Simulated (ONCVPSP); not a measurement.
**Pseudopotential generation for Rb: ONCV, PBE**

Aim: build the potential from the settings below, then test how well it stands in for the atom: other configurations, scattering, ghost states and the plane-wave cutoff that it needs.

Program: ONCVPSP 4.0.1.1 (patched build). Reference atom: PBE, scalar-relativistic, spherical and spin-unpolarised. All values are calculated.

**1. Settings**

Typed settings, in words:

- element: rubidium (Rb, Z = 37)
- type: optimised norm-conserving Vanderbilt (ONCV)
- frozen core: [Ar] 3d10
- valence charge: 9
- reference configuration: 4s2 4p6 5s1
- partial waves: 4s+5s: rc 2.45 bohr, ncon 4, nbas 7, qcut 4.3 1/bohr, 2 projectors; 4p: rc 2.65 bohr, ncon 4, nbas 8, qcut 4.1 1/bohr, 1 projector; d scattering state at 0.37 Ha: rc 2.45 bohr, ncon 3, nbas 6, qcut 3.3 1/bohr, local
- local potential: the d channel
- core correction: Teter function, fcfact 3.5, rcfact 1.15

An earlier all-electron run gives the scale for the radii.

All-electron outer shells of the reference configuration (PBE, scalar-relativistic, ld1.x):

| shell | level (eV) | outermost node (bohr) | outermost maximum (bohr) |
| --- | --- | --- | --- |
| 3d | -103.96 | – | 0.39 |
| 4s | -31.89 | 0.62 | 1.25 |
| 4p | -15.96 | 0.64 | 1.42 |
| 5s | -2.23 | 1.79 | 4.38 |
| 5p | -0.75 | 2.21 | 6.21 |

**2. Generating the potential**

Rb.dat reads:

```
# ATOM AND REFERENCE CONFIGURATION
# atsym  z   nc   nv     iexc    psfile
  Rb 37.00    6    3        4      upf
#
#   n    l    f
    1    0    2.00
    2    0    2.00
    2    1    6.00
    3    0    2.00
    3    1    6.00
    3    2   10.00
    4    0    2.00
    4    1    6.00
    5    0    1.00
#
# PSEUDOPOTENTIAL AND OPTIMIZATION
# lmax
    2
#
#   l,   rc,      ep,       ncon, nbas, qcut
    0    2.45    0.00    4    7    4.30
    1    2.65    0.00    4    8    4.10
    2    2.45    0.37    3    6    3.30
#
# LOCAL POTENTIAL
# lloc, lpopt,  rc(5),   dvloc0
    2    5    2.45    0.00
#
# VANDERBILT-KLEINMAN-BYLANDER PROJECTORs
# l, nproj, debl
    0    2    2.70
    1    1    2.80
    2    0    0.90
#
# MODEL CORE CHARGE
# icmod, fcfact, rcfact
    3    3.50    1.15
#
# LOG DERIVATIVE ANALYSIS
# epsh1, epsh2, depsh
   -3.00    5.00    0.02
#
# OUTPUT GRID
# rlmax, drl
    6.00    0.01
#
# TEST CONFIGURATIONS
# ncnf
    4
# nvcnf
#   n    l    f
    3
    4    0    2.00
    4    1    6.00
    5    0    0.00
#
    3
    4    0    2.00
    4    1    6.00
    5    0    0.50
#
    4
    4    0    2.00
    4    1    6.00
    5    0    0.00
    5    1    1.00
#
    3
    4    0    2.00
    4    1    5.00
    5    0    1.00
#
```

Command:

```sh
oncvpsp.x < Rb.dat > Rb.out
```

The output, Rb.out (without the consistency checks and plot data):

```text
ONCVPSP  (Optimized Norm-Conservinng Vanderbilt PSeudopotential)
scalar-relativistic version 4.0.1.1, modified

#   n    l    f        energy (Ha)
    1    0    2.00    -5.5248264E+02
    2    0    2.00    -7.3801351E+01
    2    1    6.00    -6.5422763E+01
    3    0    2.00    -1.0951336E+01
    3    1    6.00    -8.2640281E+00
    3    2   10.00    -3.8205859E+00
    4    0    2.00    -1.1720689E+00
    4    1    6.00    -5.8667428E-01
    5    0    1.00    -8.2006474E-02

Reference configufation results
  iterations    26
  all-electron total energy (Ha)   -2.98119643D+03

Begin loop to  construct optimized pseudo wave functions
and semi-local pseudopoentials for all angular momenta

Calculating optimized projector #   1

 for l=   0

    Fraction of norm inside rc  0.955011
    Optimizing pswf for qcut=   4.30 a_B^-1,  ecut=   9.25 Ha
    Residual kinetic energy error=  1.89D-05 Ha

    Energy error per electron        Cutoff
         Ha          eV             Ha
         0.01000     0.27211        2.37
         0.00100     0.02721        5.81
         0.00010     0.00272        7.96
         0.00001     0.00027       12.85

Calculating optimized projector #   2

 for l=   0

    Fraction of norm inside rc  0.041805
    Optimizing pswf for qcut=   4.30 a_B^-1,  ecut=   9.25 Ha
    Residual kinetic energy error=  1.83D-05 Ha

    Energy error per electron        Cutoff
         Ha          eV             Ha
         0.01000     0.27211        1.58
         0.00100     0.02721        2.99
         0.00010     0.00272        7.53
         0.00001     0.00027       10.14

Calculating optimized projector #   1

 for l=   1

    Fraction of norm inside rc  0.907744
    Optimizing pswf for qcut=   4.10 a_B^-1,  ecut=   8.42 Ha
    Residual kinetic energy error=  2.21D-05 Ha

    Energy error per electron        Cutoff
         Ha          eV             Ha
         0.01000     0.27211        4.80
         0.00100     0.02721        6.31
         0.00010     0.00272        7.57
         0.00001     0.00027       11.05

   Wellstate for l =  2  n =  5
     eigenvalue =   0.3700
     asymptotic potential =   0.8700
     half-point radius =  7.1783

Calculating optimized projector #   1

 for l=   2

    Fraction of norm inside rc  0.248892
    Optimizing pswf for qcut=   3.30 a_B^-1,  ecut=   5.44 Ha
    Residual kinetic energy error=  4.57D-03 Ha

    Energy error per electron        Cutoff
         Ha          eV             Ha
         0.01000     0.27211        4.77
         0.00100     0.02721       11.07
         0.00010     0.00272       22.97
         0.00001     0.00027       43.66

Construct Vanderbilt / Kleinmman-Bylander projectors

B matrix Hermiticity error, ll=   0
   1   2    4.2648E-05

  Orthonormal projector coefficients -9.5981E+00  1.3678E+00

Model core correction analysis
  based on d2Exc/dn_idn_j

d2excae - all-electron derivatives

   -3.124851D-02   -2.650549D-02   -1.579378D-03
   -2.650562D-02   -2.561991D-02   -2.719769D-03
   -1.578225D-03   -2.716011D-03   -3.305254D-02

d2excps - pseudofunction derivatives with no core correction

   -4.008104D-02   -2.864254D-02   -2.194793D-03
   -2.864304D-02   -2.730281D-02   -2.875146D-03
   -2.194270D-03   -2.871409D-03   -3.308912D-02

rms 2nd derivative error    3.176113E-03

rmatch, rhocmatch    0.9926    3.9426

Teter function model core charge with specified parameters

d2excps - pseudofunction derivatives with core correction

   -3.197867D-02   -2.628859D-02   -1.709454D-03
   -2.628864D-02   -2.652649D-02   -2.726403D-03
   -1.708325D-03   -2.722655D-03   -3.306064D-02

rms 2nd derivative error    4.059499E-04

Pseudoatom total energy  -24.450300

Diagnostic tests using Vanderbilt-Kleinman-Bylander pseudopotentials
  1 or more projectors used as specified by nproj input data

   l    rcore       rmatch      e in        delta e   norm test  slope test

   0   2.4642186   2.5390377  -1.1720689   0.0000188   0.9996718   0.9996778
   0   2.4642186   2.5390377  -0.0820065   0.0000064   1.0001380   0.9999823

   1   2.6635018   2.7443714  -0.5866743  -0.0000003   0.9999987   1.0000002

   2   2.4642186   2.5390377   0.3700000  -0.0000450   0.9999385   0.9999385

 Testing for bound ghosts
   n   l    E NL Schr. Eq   E Basis Diag.   E Cutoff

       0                       -4.603829     31.34  WARNING - GHOST(-)
   1   0       -1.172050       -1.172055     31.34
   2   0       -0.082000       -0.043876     31.34

   2   1       -0.586675       -0.586623     31.53

 Testing for highly-localized positive-energy ghosts
       l    <radius>/rc     E Basis Diag.   E Cutoff

Test configuration 0

   n   l     f        eae           eps        diff
   1   0  2.0000 -552.48263653
   2   0  2.0000  -73.80135132
   2   1  6.0000  -65.42276314
   3   0  2.0000  -10.95133622
   3   1  6.0000   -8.26402806
   3   2 10.0000   -3.82058588
   4   0  2.0000   -1.17206890   -1.17205006    1.88D-05
   4   1  6.0000   -0.58667428   -0.58667459   -3.08D-07
   5   0  1.0000   -0.08200647   -0.08200004    6.44D-06

    Total energies and differences
      AE_ref= -2.98119643D+03  AE_tst= -2.98119643D+03  dif=  0.00D+00
      PS_ref= -2.44502996D+01  PS_tst= -2.44502996D+01  dif=  4.62D-14
      PSP excitation error= -4.62D-14

Test configuration 1

   n   l     f        eae           eps        diff
   1   0  2.0000 -552.69541296
   2   0  2.0000  -74.01395381
   2   1  6.0000  -65.63535569
   3   0  2.0000  -11.16379316
   3   1  6.0000   -8.47646182
   3   2 10.0000   -4.03298005
   4   0  2.0000   -1.38291274   -1.38335884   -4.46D-04
   4   1  6.0000   -0.79564317   -0.79576889   -1.26D-04

    Total energies and differences
      AE_ref= -2.98119643D+03  AE_tst= -2.98104379D+03  dif=  1.53D-01
      PS_ref= -2.44502996D+01  PS_tst= -2.42976517D+01  dif=  1.53D-01
      PSP excitation error= -8.67D-06

Test configuration 2

   n   l     f        eae           eps        diff
   1   0  2.0000 -552.58119750
   2   0  2.0000  -73.89984079
   2   1  6.0000  -65.52125044
   3   0  2.0000  -11.04976564
   3   1  6.0000   -8.36244902
   3   2 10.0000   -3.91899164
   4   0  2.0000   -1.26989415   -1.27010480   -2.11D-04
   4   1  6.0000   -0.68387366   -0.68395982   -8.62D-05
   5   0  0.5000   -0.15144507   -0.15145235   -7.28D-06

    Total energies and differences
      AE_ref= -2.98119643D+03  AE_tst= -2.98113843D+03  dif=  5.80D-02
      PS_ref= -2.44502996D+01  PS_tst= -2.43922947D+01  dif=  5.80D-02
      PSP excitation error= -2.77D-06

Test configuration 3

   n   l     f        eae           eps        diff
   1   0  2.0000 -552.53605803
   2   0  2.0000  -73.85480499
   2   1  6.0000  -65.47618022
   3   0  2.0000  -11.00483281
   3   1  6.0000   -8.31750768
   3   2 10.0000   -3.87404476
   4   0  2.0000   -1.22503475   -1.22683167   -1.80D-03
   4   1  6.0000   -0.63853642   -0.64006061   -1.52D-03
   5   1  1.0000   -0.04943380   -0.04928889    1.45D-04

    Total energies and differences
      AE_ref= -2.98119643D+03  AE_tst= -2.98114058D+03  dif=  5.59D-02
      PS_ref= -2.44502996D+01  PS_tst= -2.43937899D+01  dif=  5.65D-02
      PSP excitation error= -6.52D-04

Test configuration 4

   n   l     f        eae           eps        diff
   1   0  2.0000 -552.95709456
   2   0  2.0000  -74.26964827
   2   1  6.0000  -65.89190292
   3   0  2.0000  -11.41407606
   3   1  6.0000   -8.72663289
   3   2 10.0000   -4.28259674
   4   0  2.0000   -1.58551016   -1.59057357   -5.06D-03
   4   1  5.0000   -0.97796556   -0.97993422   -1.97D-03
   5   0  1.0000   -0.29663479   -0.29670865   -7.39D-05

    Total energies and differences
      AE_ref= -2.98119643D+03  AE_tst= -2.98041955D+03  dif=  7.77D-01
      PS_ref= -2.44502996D+01  PS_tst= -2.36724527D+01  dif=  7.78D-01
      PSP excitation error= -9.64D-04
```

It took 4.7 s on 1 thread of Neoverse-N1, shared host.

Partial waves on a coarse radial grid (AE all-electron, PS pseudo):

```
r (bohr)    4p AE   4p PS    4s AE   4s PS
   0.132   0.1896  0.0185   0.2935  0.1360
   0.265  -0.2602  0.0725  -0.2527  0.2700
   0.398  -0.3997  0.1568  -0.4779  0.3976
   0.530  -0.2316  0.2620  -0.2484  0.5144
   0.663   0.0486  0.3795   0.1327  0.6186
   0.795   0.3196  0.4967   0.4775  0.7050
   0.928   0.5384  0.6053   0.7273  0.7721
   1.060   0.6918  0.6955   0.8745  0.8166
   1.193   0.7874  0.7631   0.9387  0.8382
   1.325   0.8337  0.8044   0.9404  0.8369
   1.458   0.8427  0.8200   0.9000  0.8144
   1.590   0.8247  0.8118   0.8345  0.7738
   1.723   0.7881  0.7835   0.7553  0.7182
   1.855   0.7403  0.7404   0.6721  0.6528
   1.988   0.6858  0.6876   0.5894  0.5814
   2.120   0.6291  0.6306   0.5120  0.5096
   2.252   0.5723  0.5731   0.4409  0.4406
   2.385   0.5169  0.5171   0.3767  0.3768
   2.518   0.4644  0.4644   0.3200  0.3201
   2.650   0.4158  0.4158   0.2709  0.2710
   2.782   0.3709  0.3709   0.2285  0.2286
   2.915   0.3297  0.3297   0.1919  0.1920
   3.048   0.2923  0.2923   0.1607  0.1608
   3.180   0.2589  0.2589   0.1345  0.1345
   3.312   0.2289  0.2289   0.1123  0.1124
   3.445   0.2019  0.2019   0.0935  0.0935
```

Densities times 4π (e/bohr³); a dash where the program caps the true core:

```csv
r (bohr),pseudo valence,true core,model core
0.132,2.309,–,13.23
0.398,2.99,–,9.353
0.663,3.758,–,4.571
0.928,3.972,6.41,1.45
1.193,3.46,0.8986,0.2593
1.458,2.528,0.1365,0.01719
1.723,1.588,0.02222,5.504e-06
1.988,0.8905,0.003827,0.0002243
2.252,0.4714,0.0006903,1.493e-06
2.518,0.2473,0.0001268,1.302e-05
2.782,0.1342,2.411e-05,7.172e-07
3.048,0.07641,4.63e-06,1.3e-06
3.312,0.04699,9.147e-07,2.573e-07
```

**3. Transferability, from the output's test configurations**

The tests as a table, with energies relative to 4s2 4p6 5s1.

```csv
valence configuration,charge,ΔE all-electron (eV),error AE − PS (meV)
4s2 4p6 5s0,+1,4.154,-0.2
4s2 4p6 5s0.5,+0.5,1.578,-0.1
4s2 4p6 5s0 5p1,0,1.520,-18
4s2 4p5 5s1,+1,21.140,-26
```

**4. Does it scatter like the atom?**

Taken from the files of the generation run. The phase is arctan(r·R′/R) of the radial function R, unwrapped, with energies in Ha. A pole is an energy at which the radial function vanishes at the test radius. The pseudo phase is shifted by a multiple of π to meet the all-electron one at the reference energy. Levels narrower than the energy grid can be missing from the poles. 

| channel | radius (bohr) | reference (Ha) | poles AE | poles PS | window around the reference with phases within 0.05 rad (Ha) | largest difference near zero (rad) |
| --- | --- | --- | --- | --- | --- | --- |
| s | 2.49 | -0.08 | -1.01, 2.77 | -1.01 | -1.3 to 0.3 | 0.050 |
| p | 2.70 | -0.59 | -0.39, 2.70 | -0.39, 1.88 | below 0.4 | 0.041 |
| d | 2.49 | 0.37 | 0.90, 4.55 | 0.95, 4.93 | 0.0 to 1.3 | 0.083 |

Phases (rad) along the scan:

| E (Ha) | d AE | d PS | p AE | p PS |
| --- | --- | --- | --- | --- |
| -2.98 | 1.373 | 1.379 | 1.377 | 1.379 |
| -2.54 | 1.352 | 1.360 | 1.354 | 1.356 |
| -2.10 | 1.324 | 1.334 | 1.319 | 1.323 |
| -1.66 | 1.283 | 1.296 | 1.258 | 1.265 |
| -1.22 | 1.215 | 1.234 | 1.111 | 1.123 |
| -0.78 | 1.077 | 1.108 | -0.174 | -0.144 |
| -0.34 | 0.634 | 0.704 | -1.615 | -1.609 |
| 0.10 | -0.822 | -0.802 | -1.879 | -1.854 |
| 0.54 | -1.404 | -1.401 | -2.381 | -2.318 |
| 0.98 | -1.599 | -1.579 | -3.894 | -4.022 |
| 1.42 | -1.753 | -1.692 | -4.422 | -4.539 |
| 1.86 | -2.039 | -1.824 | -4.579 | -4.705 |
| 2.30 | -3.334 | -2.115 | -4.660 | -4.839 |
| 2.74 | -4.311 | -3.352 | -4.717 | -5.085 |
| 3.18 | -4.521 | -4.295 | -4.770 | -6.361 |
| 3.62 | -4.610 | -4.515 | -4.835 | -7.443 |
| 4.06 | -4.665 | -4.610 | -4.951 | -7.643 |
| 4.50 | -4.708 | -4.668 | -5.358 | -7.723 |
| 4.94 | -4.747 | -4.713 | -7.139 | -7.770 |

**5. Convergence and ghost test**

From the same output: the cutoffs (Ha) at which the residual kinetic energy of the hardest occupied pseudo-wave falls to 1 and 0.1 mHa per electron are 6.3 Ha and 8.0 Ha.

The program's own ghost test: GHOST(-) flagged for s at -125.3 eV; no localised positive-energy state flagged.

Cutoff (Ha) at which the first wave of each channel reaches a given error (Ha per electron):

```
  error     s     p     d
1.0e-02   2.4   4.8   4.8
3.2e-03   3.0   5.6   5.9
1.0e-03   5.8   6.3  11.1
3.2e-04   6.9   6.9  19.4
1.0e-04   8.0   7.6  23.0
3.2e-05   9.2   8.7  31.3
1.0e-05  12.8  11.0  43.7
```

**6. Outcome**

```
                                                quantity                     value
  cutoffs for 1 and 0.1 mHa per electron, occupied waves         6.3 Ha and 8.0 Ha
                                            bound ghosts           s at -125.28 eV
                                          GHOST(+) flags        none at low energy
                            largest test error (AE − PS)  -26 meV, for 4s2 4p5 5s1
largest phase difference near zero energy, channels read                 0.083 rad
 rms error of d²Exc/dn², without and with the model core         3.18 and 0.41 mHa
```

**Reading.** A bound ghost (s) makes it unfit for use: electrons can fall into a state that the atom doesn't have. By total energies transferability is fair: the largest error is 26 meV on 21.1 eV, for 4s2 4p5 5s1. The potential is soft on the atom at that tolerance: the looser tolerance needs 6.3 Ha. That counts occupied waves only; other projectors can need more. These are tests on the free atom; a crystal test is still owed.
